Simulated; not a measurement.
# AlB3Sb4: what a guessed cell relaxes into, part 3 of 3

Aim: relax a trial structure of AlB3Sb4 and see where it ends.

DFT PBE, scalar-relativistic, plane waves, PAW.

## (4) Full relaxation

The end of the coarse run is made exact in the group found at a tolerance of 0.06 Å and reduced to its primitive cell.

input.yaml reads:

```yaml
crystal:
  lattice:
    - [3.8872368383, 0.0, 0.0]
    - [0.0, 3.8872368383, 0.0]
    - [0.0, 0.0, 11.1321242049]
  atoms:
    - { symbol: Al, position: [0.0, 0.0, 0.0] }
    - { symbol: B, position: [0.5, 0.5, 0.2713572156] }
    - { symbol: B, position: [0.0, 0.0, 0.5] }
    - { symbol: B, position: [0.5, 0.5, 0.7286427844] }
    - { symbol: Sb, position: [0.5, 0.0, 0.8437518143] }
    - { symbol: Sb, position: [0.0, 0.5, 0.1562481857] }
    - { symbol: Sb, position: [0.5, 0.0, 0.3854738189] }
    - { symbol: Sb, position: [0.0, 0.5, 0.6145261811] }
basis:
  ecutwfc: 420
kpoints:
  mp_grid: { grid: [10, 10, 4] }
hamiltonian:
  xc: pbe
scf:
  occupations: { method: gaussian, width: 0.01 }
output:
  forces: true
  stress: true
  eigenvalues: true
  write_density: true
  write_potential: true
  elf: true
  volumetric_format: npy
relax:
  adjacent_minimum: "off"
  f_tol: 0.01
  max_steps: 80
  cell: { stress_tol: 0.05 }
```

Run with:

```
$ dft run input.yaml --threads 1 --pin off --max-ram 2560MiB --backend cpu --events-out ev --progress --plain --runs-dir out
```

Standard output:

```text
Warning: RAYON_NUM_THREADS=1 ignored (pool sized by the plan → 1); use --threads N
Engine: dft, x86_64-unknown-linux-gnu
Pseudopotentials: kind: paw
Pseudopotential: Al, paw, valence charge 3, recommended cutoff 420 eV (normal), Al.paw
Pseudopotential: B, paw, valence charge 3, recommended cutoff 420 eV (normal), B.paw
Pseudopotential: Sb, paw, valence charge 15, recommended cutoff 420 eV (normal), Sb.paw
Functional definition: PBE
  parameter kappa = 0.804
  parameter beta = 0.06672455060314922
  exchange = pbe_x(kappa = kappa, mu = beta*pi^2/3)
  correlation = pbe_c(beta = beta)
Crystal: 8 atoms, lattice volume = 168.213 Å³
Basis set: ecut = 420 eV, 3341 PW (Γ), exchange–correlation on 54×54×150 points (8 copies of the dense FFT grid, shifted against one another)
Bands: 44, of which v1, the nominal top of the filled ones, is band 36 counted from 1 (35 counted from 0)
Symmetry: 8 space group operations
Space group: P-4m2 (ITA 115), of the structure as read, at distance tolerance 5.5e-5 Å
k-points: 63 of 400 (time reversal used)
Non-local potential: Al, projectors of the file, l = 0: 2, l = 1: 2, l = 2: 1
Non-local potential: B, projectors of the file, l = 0: 2, l = 1: 2, l = 2: 1
Non-local potential: Sb, projectors of the file, l = 0: 2, l = 1: 2, l = 2: 2, l = 3: 2
PAW form: soft (Blöchl's): semilocal exchange-correlation on the pseudo side does not see the compensation charge
PAW one-centre angular grid: Al, 110 points (default); XC on 64 Gauss nodes
PAW one-centre angular grid: B, 110 points (default); XC on 64 Gauss nodes
PAW one-centre angular grid: Sb, 590 points (default); XC on 64 Gauss nodes
Initial density: superposition of atomic densities (neutral atoms: chi_scale 0, normalization atom), corrected by the library's trained network
Initial wavefunctions: pseudopotential atomic-orbital guess
Functional: x = pbe(κ = 0.804, μ = 0.2195149727645171), c = pbe(β = 0.06672455060314922)
SCF iter   1: F=—  HF=-26940.396276 eV  |F-HF|=—  |Δ(HF+E_count)|=         —  Δρ=3.22e-3  dr2=4.55e-2  ethr=1.77e-3  ⟨swp⟩=7.3  Hψ=11622  notcnv=0
preconditioner: auto → Resta (q_TF=auto, 2.368 Å⁻¹)  ε∞=4.9  [insulator: Δε(μ)=0.132 eV  Ē_g=8.231 eV  σ=0.010 eV  W_gap=1.00  n_scr=48 (ndim 8)  ℏωp=16.2 eV  f_vac=0.005  D(μ)=0.00/eV (n_scr^D=0)  ε∞_Penn≈4.9]
SCF iter   2: F=—  HF=-26940.386089 eV  |F-HF|=—  |Δ(HF+E_count)|=   1.02e-2  Δρ=1.19e-3  dr2=4.04e-3  ethr=6.31e-5  ⟨swp⟩=4.0  Hψ=6172  notcnv=0  defer=162
SCF iter   3: F=—  HF=-26940.385671 eV  |F-HF|=—  |Δ(HF+E_count)|=   4.19e-4  Δρ=5.18e-4  dr2=6.42e-4  ethr=5.61e-6  ⟨swp⟩=2.4  Hψ=3614  notcnv=0  defer=162
SCF iter   4: F=—  HF=-26940.385811 eV  |F-HF|=—  |Δ(HF+E_count)|=   1.40e-4  Δρ=1.67e-4  dr2=7.43e-5  ethr=8.91e-7  ⟨swp⟩=2.0  Hψ=3603  notcnv=0  defer=162
SCF iter   5: F=—  HF=-26940.385885 eV  |F-HF|=—  |Δ(HF+E_count)|=   7.42e-5  Δρ=5.20e-5  dr2=8.59e-6  ethr=1.03e-7  ⟨swp⟩=2.0  Hψ=3618  notcnv=0  defer=162
SCF iter   6: F=—  HF=-26940.385894 eV  |F-HF|=—  |Δ(HF+E_count)|=   9.04e-6  Δρ=1.36e-5  dr2=4.44e-7  ethr=1.19e-8  ⟨swp⟩=2.0  Hψ=3618  notcnv=0  defer=162
SCF iter   7: F=-26940.385895 eV  HF=-26940.385895 eV  |F-HF|=2.62e-8  |Δ(HF+E_count)|=   3.43e-7  Δρ=4.01e-6  dr2=2.84e-8  ethr=1.39e-10  ⟨swp⟩=14.8  Hψ=20499  notcnv=0
SCF 1 converged in 7 iterations: F = -26940.385895 eV  dr2 = 2.84e-8
relax step   1: F+E_penalty+E_count = -26940.38589464 eV  Δ(F+E_penalty+E_count) = +0.000e0 eV  max|allowed force component| = 5.813e-2 eV/Å  Δτ_max = 0.0000 Å  P = -0.153 GPa  Ω = 168.213 Å³  (7 SCF iters, dr2 threshold 1.00e-7 eV, accepted)
Crystal: 8 atoms, lattice volume = 167.648 Å³
Basis set: ecut = 420 eV, 3277 PW (Γ), exchange–correlation on 54×54×150 points (8 copies of the dense FFT grid, shifted against one another)
Initial density: handed on by an earlier stage of this run
Initial wavefunctions: those handed on with the density
iter 1 solved again at ethr=7.37e-6 eV; its pass at ethr=3.10e-3 eV (dr2=5.31e-3 eV) is discarded
SCF iter   1: F=—  HF=-26940.377696 eV  |F-HF|=—  |Δ(HF+E_count)|=         —  Δρ=1.92e-3  dr2=5.17e-3  ethr=7.37e-6  ⟨swp⟩=3.5  Hψ=17900  notcnv=0
preconditioner: auto → Resta (q_TF=auto, 2.370 Å⁻¹)  ε∞=4.9  [insulator: Δε(μ)=0.237 eV  Ē_g=8.242 eV  σ=0.010 eV  W_gap=1.00  n_scr=40 (ndim 8)  ℏωp=16.2 eV  f_vac=0.003  D(μ)=0.00/eV (n_scr^D=0)  ε∞_Penn≈4.9]
SCF iter   2: F=—  HF=-26940.377225 eV  |F-HF|=—  |Δ(HF+E_count)|=   4.71e-4  Δρ=1.06e-3  dr2=1.60e-3  ethr=7.18e-6  ⟨swp⟩=2.0  Hψ=3276  notcnv=0
SCF iter   3: F=—  HF=-26940.377180 eV  |F-HF|=—  |Δ(HF+E_count)|=   4.47e-5  Δρ=1.92e-4  dr2=9.27e-5  ethr=2.22e-6  ⟨swp⟩=2.0  Hψ=4167  notcnv=0
SCF iter   4: F=—  HF=-26940.377188 eV  |F-HF|=—  |Δ(HF+E_count)|=   7.31e-6  Δρ=5.57e-5  dr2=6.22e-6  ethr=1.29e-7  ⟨swp⟩=2.4  Hψ=3648  notcnv=0
SCF iter   5: F=-26940.377191 eV  HF=-26940.377191 eV  |F-HF|=1.04e-7  |Δ(HF+E_count)|=   3.43e-6  Δρ=1.75e-5  dr2=6.70e-7  ethr=1.11e-9  ⟨swp⟩=12.2  Hψ=22169  notcnv=0
SCF 2 converged in 5 iterations: F = -26940.377191 eV  dr2 = 6.70e-7
relax step   2: F+E_penalty+E_count = -26940.37719126 eV  Δ(F+E_penalty+E_count) = +8.703e-3 eV  max|allowed force component| = 2.071e-1 eV/Å  Δτ_max = 0.0257 Å  P = +0.078 GPa  Ω = 167.648 Å³  energy of the carried Pulay correction = +2.520e-4 eV  (5 SCF iters, dr2 threshold 8.00e-7 eV, rejected (line search))
Crystal: 8 atoms, lattice volume = 167.810 Å³
Basis set: ecut = 420 eV, 3301 PW (Γ), exchange–correlation on 54×54×150 points (8 copies of the dense FFT grid, shifted against one another)
iter 1 solved again at ethr=3.13e-6 eV; its pass at ethr=3.10e-3 eV (dr2=2.25e-3 eV) is discarded
SCF iter   1: F=—  HF=-26940.393324 eV  |F-HF|=—  |Δ(HF+E_count)|=         —  Δρ=1.32e-3  dr2=2.33e-3  ethr=3.13e-6  ⟨swp⟩=3.3  Hψ=16145  notcnv=0
preconditioner: auto → Resta (q_TF=auto, 2.369 Å⁻¹)  ε∞=4.9  [insulator: Δε(μ)=0.144 eV  Ē_g=8.245 eV  σ=0.010 eV  W_gap=1.00  n_scr=48 (ndim 8)  ℏωp=16.2 eV  f_vac=0.004  D(μ)=0.00/eV (n_scr^D=0)  ε∞_Penn≈4.9]
SCF iter   2: F=—  HF=-26940.393074 eV  |F-HF|=—  |Δ(HF+E_count)|=   2.50e-4  Δρ=7.14e-4  dr2=6.83e-4  ethr=3.13e-6  ⟨swp⟩=1.4  Hψ=2826  notcnv=0
SCF iter   3: F=—  HF=-26940.393038 eV  |F-HF|=—  |Δ(HF+E_count)|=   3.61e-5  Δρ=1.43e-4  dr2=4.71e-5  ethr=9.49e-7  ⟨swp⟩=2.0  Hψ=3634  notcnv=0
SCF iter   4: F=—  HF=-26940.393051 eV  |F-HF|=—  |Δ(HF+E_count)|=   1.35e-5  Δρ=3.68e-5  dr2=2.42e-6  ethr=6.54e-8  ⟨swp⟩=2.1  Hψ=3494  notcnv=0
SCF iter   5: F=—  HF=-26940.393058 eV  |F-HF|=—  |Δ(HF+E_count)|=   6.63e-6  Δρ=1.03e-5  dr2=2.48e-7  ethr=3.37e-9  ⟨swp⟩=2.0  Hψ=3776  notcnv=0
SCF iter   6: F=—  HF=-26940.393058 eV  |F-HF|=—  |Δ(HF+E_count)|=   1.09e-7  Δρ=2.75e-6  dr2=1.98e-8  ethr=3.45e-10  ⟨swp⟩=2.0  Hψ=4401  notcnv=0
SCF iter   7: F=—  HF=-26940.393058 eV  |F-HF|=—  |Δ(HF+E_count)|=   1.66e-8  Δρ=8.33e-7  dr2=2.41e-9  ethr=2.74e-11  ⟨swp⟩=2.0  Hψ=3780  notcnv=0
SCF iter   8: F=—  HF=-26940.393058 eV  |F-HF|=—  |Δ(HF+E_count)|=   1.29e-9  Δρ=3.00e-7  dr2=2.24e-10  ethr=3.34e-12  ⟨swp⟩=2.0  Hψ=3764  notcnv=0
SCF iter   9: F=-26940.393058 eV  HF=-26940.393058 eV  |F-HF|=3.64e-12  |Δ(HF+E_count)|=  1.53e-10  Δρ=8.17e-8  dr2=1.23e-11  ethr=1.00e-12  ⟨swp⟩=6.5  Hψ=12567  notcnv=0
SCF 3 converged in 9 iterations: F = -26940.393058 eV  dr2 = 1.23e-11
relax step   3: F+E_penalty+E_count = -26940.39305797 eV  Δ(F+E_penalty+E_count) = -7.163e-3 eV  max|allowed force component| = 6.028e-3 eV/Å  Δτ_max = 0.0066 Å  P = +0.017 GPa  Ω = 167.810 Å³  energy of the carried Pulay correction = +1.800e-4 eV  (9 SCF iters, accepted)
Basis set: ecut = 420 eV, 3301 PW (Γ), exchange–correlation on 54×54×160 points (8 copies of the dense FFT grid, shifted against one another)
Initial wavefunctions: pseudopotential atomic-orbital guess (no wavefunctions were taken with the density)
iter 1 solved again at ethr=6.57e-7 eV; its pass at ethr=3.10e-3 eV (dr2=4.73e-4 eV) is discarded
SCF iter   1: F=—  HF=-26940.392830 eV  |F-HF|=—  |Δ(HF+E_count)|=         —  Δρ=1.37e-5  dr2=5.24e-8  ethr=6.57e-7  ⟨swp⟩=3.3  Hψ=18423  notcnv=0
eigensolver tolerance schedule: the retry pair's looser diagonalisation over-reported the residual by 9016.95 of it (diagonalisation noise at an unbounded share of the residual, at the tolerance the schedule requests for it); recorded, not acted on — ethr = c·dr2/N_el stays at c = 1.0e-1
preconditioner: auto → Resta (q_TF=auto, 2.369 Å⁻¹)  ε∞=4.9  [insulator: Δε(μ)=0.146 eV  Ē_g=8.244 eV  σ=0.010 eV  W_gap=1.00  n_scr=48 (ndim 8)  ℏωp=16.2 eV  f_vac=0.004  D(μ)=0.00/eV (n_scr^D=0)  ε∞_Penn≈4.9]
SCF iter   2: F=—  HF=-26940.392905 eV  |F-HF|=—  |Δ(HF+E_count)|=   7.50e-5  Δρ=7.47e-6  dr2=1.74e-8  ethr=7.28e-11  ⟨swp⟩=3.8  Hψ=6306  notcnv=0
SCF iter   3: F=—  HF=-26940.392905 eV  |F-HF|=—  |Δ(HF+E_count)|=   1.16e-7  Δρ=3.55e-6  dr2=2.83e-9  ethr=2.41e-11  ⟨swp⟩=2.0  Hψ=3774  notcnv=0
SCF iter   4: F=—  HF=-26940.392905 eV  |F-HF|=—  |Δ(HF+E_count)|=   3.40e-8  Δρ=3.03e-7  dr2=1.49e-10  ethr=3.92e-12  ⟨swp⟩=2.0  Hψ=3780  notcnv=0
SCF iter   5: F=-26940.392905 eV  HF=-26940.392905 eV  |F-HF|=2.55e-11  |Δ(HF+E_count)|=  1.46e-11  Δρ=1.33e-7  dr2=3.99e-11  ethr=1.00e-12  ⟨swp⟩=6.0  Hψ=12173  notcnv=0
SCF 4 converged in 5 iterations: F = -26940.392905 eV  dr2 = 3.99e-11
relax step   4: F+E_penalty+E_count = -26940.39290517 eV  Δ(F+E_penalty+E_count) = +1.528e-4 eV  max|allowed force component| = 6.034e-3 eV/Å  Δτ_max = 0.0000 Å  P = +0.016 GPa  Ω = 167.810 Å³  stress off target by 4.53e-2 GPa  SCF on the basis re-selected at this cell (its energy is not comparable with the rows above)  (5 SCF iters)
basis re-selected at this cell: Δ(F+E_penalty+E_count) = +1.528e-4 eV, ΔP = -0.001 GPa vs the last step (what re-selecting the basis moved, of the pressure what is left beyond the Pulay correction that the steps carried, after the strain that the cell walked since its last selection, with what the two solves' SCF thresholds leave and, on support functions, any second-order correction that the steps lacked; it is no measure of the basis error at this ecutwfc). The dense FFT grid was sized anew with the basis: this SCF ran on 27×27×80 points, the steps before it on 27×27×75, so part of this shift can come from that change (see relax.cell in the input reference). This SCF's stress stands 4.53e-2 GPa from its target on what of the cell is left free (relax.cell.stress_tol is 5.00e-2 GPa) and its largest allowed force component is 6.03e-3 eV/Å (relax.f_tol is 1.00e-2 eV/Å): within both
SCF converged after 5 iterations
Free energy (F): -26940.392905 eV
Harris-Foulkes:  -26940.392905 eV  (|F-HF|=2.55e-11)
Internal energy: -26940.392905 eV  (E = F + TS)
E sigma→0 (E₀):  -26940.392905 eV
Fermi energy:    9.503947 eV
--- Per-component energies (eV) ---
  E_band       = -684.392768
  E_kinetic    = 988.137914
  E_local      = -7138.020468  (includes V_loc(G=0)·N_el)
  E_nonlocal   = 1503.644661
  E_hartree    = 3246.449219
  E_xc         = -685.433187
  E_vxc        = -523.072395  (∫ρ·V_xc dr)
  E_paw        = -19015.046337  (= ΣΔE_a)
  E_vpaw       = -2007.980738  (= ΣTr[D̂ρ^β])
  E_aug_tail   = -0.000016  (compensation charges beyond the density's cutoff)
  E_ewald      = -5840.124691
  E_smearing   = -0.000000  (= −TS)
  E_closure    = -0.000000  (closes the sum)
  Σ components = -26940.392905   (vs F -26940.392905, Δ=0.00e0)
--- Forces (eV/Å), atoms counted from 1 ---
  atom   1  Al     0.00000000    -0.00000000     0.00000000
  atom   2  B      0.00000000    -0.00000000    -0.00603388
  atom   3  B      0.00000000    -0.00000000     0.00000000
  atom   4  B      0.00000000    -0.00000000     0.00603388
  atom   5  Sb    -0.00000000     0.00000000     0.00428874
  atom   6  Sb    -0.00000000     0.00000000    -0.00428874
  atom   7  Sb    -0.00000000     0.00000000     0.00155083
  atom   8  Sb    -0.00000000     0.00000000    -0.00155083
  max |Σ_I F_I| component: 9.88e-16 eV/Å
--- Stress (GPa, compression-positive) ---
        0.001236       0.000000       0.000000
        0.000000       0.001236      -0.000000
        0.000000      -0.000000       0.045304
  P = ⅓ Tr σ = 0.0159 GPa (0.159 kbar)
--- Band table (eV; the first three rows and the last of 63) ---
  k-point 0: bands = ["-20.1699", "-20.1699", "-20.1678", "-20.1609", "-20.1560", "-20.1526", "-20.1526", "-20.1492", "-20.1259", "-20.1182", "-19.8078", "-19.8069", "-19.8050", "-19.8050", "-19.7831", "-19.7831", "-19.7696", "-19.7693", "-19.7552", "-19.7547", "-3.8789", "-2.9411", "-2.2319", "-0.3543", "1.6712", "4.9755", "5.3281", "5.5567", "5.5567", "6.4711", "6.4711", "7.4611", "7.4611", "8.8945", "9.4306", "9.4306", "9.5945", "9.9329", "10.0494", "10.5157", "11.2119", "11.4641", "11.7443", "11.7443"]
  k-point 1: bands = ["-20.1699", "-20.1699", "-20.1678", "-20.1609", "-20.1560", "-20.1526", "-20.1526", "-20.1492", "-20.1259", "-20.1182", "-19.8078", "-19.8069", "-19.8050", "-19.8050", "-19.7831", "-19.7831", "-19.7696", "-19.7693", "-19.7552", "-19.7547", "-3.8517", "-3.0889", "-1.9629", "-0.6630", "2.0852", "4.0401", "5.5761", "5.5761", "6.2793", "6.3850", "6.3850", "7.6151", "7.6151", "8.3702", "9.2395", "9.2395", "9.5873", "9.8958", "10.3109", "10.6152", "11.1566", "11.5049", "12.0402", "12.0402"]
  k-point 2: bands = ["-20.1699", "-20.1699", "-20.1678", "-20.1609", "-20.1560", "-20.1526", "-20.1526", "-20.1492", "-20.1259", "-20.1182", "-19.8078", "-19.8069", "-19.8051", "-19.8051", "-19.7831", "-19.7831", "-19.7696", "-19.7693", "-19.7552", "-19.7547", "-3.8193", "-3.2048", "-1.6129", "-1.0557", "2.8056", "3.1661", "5.5979", "5.5979", "6.3083", "6.3083", "7.2155", "7.5393", "7.7799", "7.7799", "9.0408", "9.0408", "9.5768", "9.8591", "10.5715", "10.7924", "10.9396", "11.3919", "12.2181", "12.4486"]
  k-point 62: bands = ["-20.1807", "-20.1752", "-20.1562", "-20.1522", "-20.1451", "-20.1451", "-20.1333", "-20.1333", "-20.1290", "-20.1290", "-19.8109", "-19.8082", "-19.7902", "-19.7861", "-19.7861", "-19.7857", "-19.7642", "-19.7642", "-19.7515", "-19.7515", "-0.4962", "-0.4962", "-0.1296", "-0.1296", "1.2215", "1.2824", "1.3598", "3.4030", "4.9411", "5.1318", "5.1318", "5.1789", "5.3424", "5.4933", "5.5954", "5.5954", "10.7119", "10.8025", "10.8025", "10.8318", "11.0209", "11.3596", "11.6955", "11.6955"]
--- Relaxed structure (3 steps of the walk, 2 accepted, 1 SCFs on fresh bases) ---
  F+E_penalty+E_count = -26940.39290517 eV   max|allowed force component| = 6.034e-3 eV/Å   (the final SCF, on the basis selected at the relaxed cell)
  cell:  # Å, volume = 167.8097 Å³
    - [3.867028063987709, 0.0, 8.476335845826137e-36]
    - [0.0, 3.867028063987709, 0.0]
    - [2.427421517219641e-35, 0.0, 11.221794974647526]
  atoms:
    - { symbol: Al, position: [1.6102112064763912e-34, 0.0, -2.4348501519778983e-20] }
    - { symbol: B, position: [0.4999999999999999, 0.4999999999999999, 0.2707607838037527] }
    - { symbol: B, position: [-1.3624864054800234e-34, 0.0, 0.49999999999999994] }
    - { symbol: B, position: [0.4999999999999999, 0.4999999999999999, 0.7292392161962471] }
    - { symbol: Sb, position: [0.4999999999999999, 0.0, 0.8442817922292205] }
    - { symbol: Sb, position: [2.3533856094654945e-34, 0.4999999999999999, 0.1557182077707792] }
    - { symbol: Sb, position: [0.4999999999999999, 0.0, 0.385209966639997] }
    - { symbol: Sb, position: [-2.353385609465495e-34, 0.4999999999999999, 0.6147900333600027] }
```

Wall time 98 s (1 thread of Intel Xeon 6975P-C (Granite Rapids), shared host); peak memory 0.67 GiB.

Relaxation path:

```csv
step,E - E(step 1) (eV/cell),largest force component (eV/Å),pressure (GPa),volume (Å³)
1,0.0000,0.0581,-0.15,168.21
2,0.0087,0.2071,0.08,167.65
3,-0.0072,0.0060,0.02,167.81
4,-0.0070,0.0060,0.02,167.81
```

Step 1 is the start. Step 4 repeats the geometry before it on a plane-wave basis chosen anew for that cell, so its energy need not be comparable with the rows above. Step 2 was tried and not accepted.

|  | before | after | change |
| --- | --- | --- | --- |
| a (Å) | 3.887 | 3.867 | -0.5 % |
| b (Å) | 3.887 | 3.867 | -0.5 % |
| c (Å) | 11.132 | 11.222 | +0.8 % |
| volume (Å³/atom) | 21.03 | 20.98 | -0.2 % |
| shortest distance (Å) | 2.322 | 2.321 | 0.0 % |
| space group (0.01 Å) | P-4m2 | P-4m2 | same |

The run keeps the 8 symmetry operations of the start, so it could not have lowered the symmetry.

Density in a lattice plane of the grid's cell (edges 3.87 and 11.22 Å, at 0.000 of the third edge), which holds Al and B and Sb.

Ten even steps from '0' (0.02 e/Å³) to '9' (21.45 e/Å³):
```
00000000
00001000
00029200
00002000
00000000
00000000
00000000
00000000
00000000
00000000
00000000
00028200
00014100
00000000
00000000
00000000
00000000
00000000
00000000
00000000
```
Columns run along the first of these edges and rows up along the second, over one cell in 8 and 20 even steps from the bottom left corner. Atoms in the plane (fractional): Al at (0.00, 1.00), B at (1.00, 0.50), Sb at (0.50, 0.84), Sb at (0.50, 0.39).

ELF in the same plane.

Ten even steps from ' ' (0.00) to '@' (0.91):
```
..##@@##++##@@##
++%%##--..--##%%
--**==      ==**
..--==::  ::==--
  ..====--====..
      ..::..    
....          ..
**==..      ..==
++++==::..::==++
  ==%%++==++%%==
++%%%%--::--%%%%
**##==      ==##
..----..  ..----
  ..----------..
      ::--::    
..              
--::..      ..::
++==::      ::==
....--..  ..--..
==  ##**==**##  
```
Columns run along the first of these edges and rows up along the second, over one cell in 8 and 20 even steps from the bottom left corner. Atoms in the plane (fractional): Al at (0.00, 1.00), B at (1.00, 0.50), Sb at (0.50, 0.84), Sb at (0.50, 0.39).

Both are smooth fields of the valence electrons: close to the nuclei they are not physical.

Outside the cores ELF peaks at 0.92 on the Al–Sb line, 1.0 Å from Al; 0.88 on the B–Sb line, 0.9 Å from B.

## (5) Results

This closing draws on all 3 parts. Changes of volume or cell count from the first structure of part 1.

| quantity | value |
| --- | --- |
| symmetry at the end (tolerance 0.02 Å) | space group P-4m2 (No. 115) |
| conventional cell | a = 3.867 Å, b = 3.867 Å, c = 11.222 Å, α = 90.00°, β = 90.00°, γ = 90.00° |
| volume | 20.98 Å³/atom |
| energy over the elements | +0.35 eV/atom |
| gap on the mesh | 0.15 eV |

In words: The space group P-4m2 (No. 115) is kept, and the volume per atom grows by 5.4 % from the first guess. With a positive formation energy it can't be a ground state. No finished test with a distortion of lower symmetry is shown, so the end may be a saddle point. Spin-orbit coupling is left out, which matters for the bands of Sb.
